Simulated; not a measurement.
# FH₅NPSi, SMILES F[SiH2]NP: vertical energies of changing the electron count

Program: an electronic-structure code, Python API.

Script `fh5npsi.py`:
```python
import dft as az
from ase import Atoms

BASIS = "def2-SVPD"
XC = "PBE0"


def total_energy(molecule, charge=0, unpaired=0):
    calc = molecule.calculation().basis(gaussian=BASIS).functional(XC)
    if charge:
        calc = calc.charge(charge)
    if unpaired:
        calc = calc.spin("collinear", total=unpaired)
    return calc.run(threads=1, pin="off").report["free_energy_ev"]


def main() -> None:
    atoms = Atoms(["F", "Si", "N", "P", "H", "H", "H", "H", "H"], positions=[
        (-1.0953, 0.984, -1.6073),
        (0.1206, 1.0595, -0.6433),
        (0.4081, -0.5384, -0.1806),
        (-0.6449, -1.1437, 0.9149),
        (1.3022, 1.5335, -1.4209),
        (-0.1341, 1.943, 0.5335),
        (0.4899, -1.0903, -1.0169),
        (-0.0338, -2.3476, 1.2673),
        (-0.3242, -0.4462, 2.1362),
    ])
    system = az.Crystal.molecule_from_ase(atoms)

    parent = total_energy(system, 0, 0)
    cation = total_energy(system, 1, 1)
    print(f"E(N)   = {parent:.5f} eV")
    print(f"E(N-1) = {cation:.5f} eV  (1 unpaired)")
    print(f"vertical ionisation energy {cation - parent:.3f} eV")
    anion = total_energy(system, -1, 1)
    print(f"E(N+1) = {anion:.5f} eV  (1 unpaired)")
    print(f"vertical electron affinity {parent - anion:.3f} eV" + ("" if anion < parent else " (unbound in this basis)"))
    print(f"fundamental gap IP - EA = {cation + anion - 2 * parent:.3f} eV")


if __name__ == "__main__":
    main()
```

`python fh5npsi.py` gives:
```text
E(N)   = -21436.42244 eV
E(N-1) = -21428.01844 eV  (1 unpaired)
vertical ionisation energy 8.404 eV
E(N+1) = -21435.03195 eV  (1 unpaired)
vertical electron affinity -1.390 eV (unbound in this basis)
fundamental gap IP - EA = 9.794 eV
```

At this unrelaxed geometry removing an electron costs 8.40 eV and an added one is unbound in this basis (by 1.39 eV).

Caveats:
- Total energies depend on the basis set; only differences at equal settings carry meaning.
- The geometry is a force-field or estimated start, not a minimum of this method, and the basis set is short of its limit. All parts are taken at fixed geometry, without zero-point energy. At an unrelaxed start these energies can be a whole eV from those at the minimum, and a small affinity can change sign.
- A negative electron affinity means that the anion is unbound here; its size hangs on the basis and tends to about zero as the basis grows, and so does its part in any gap built on it.
- Run time: 35 s on 1 thread of Arm Neoverse V1, on a shared host, peak memory 0.47 GiB.

(Lines on the test bed's own set-up are left out of the output.)
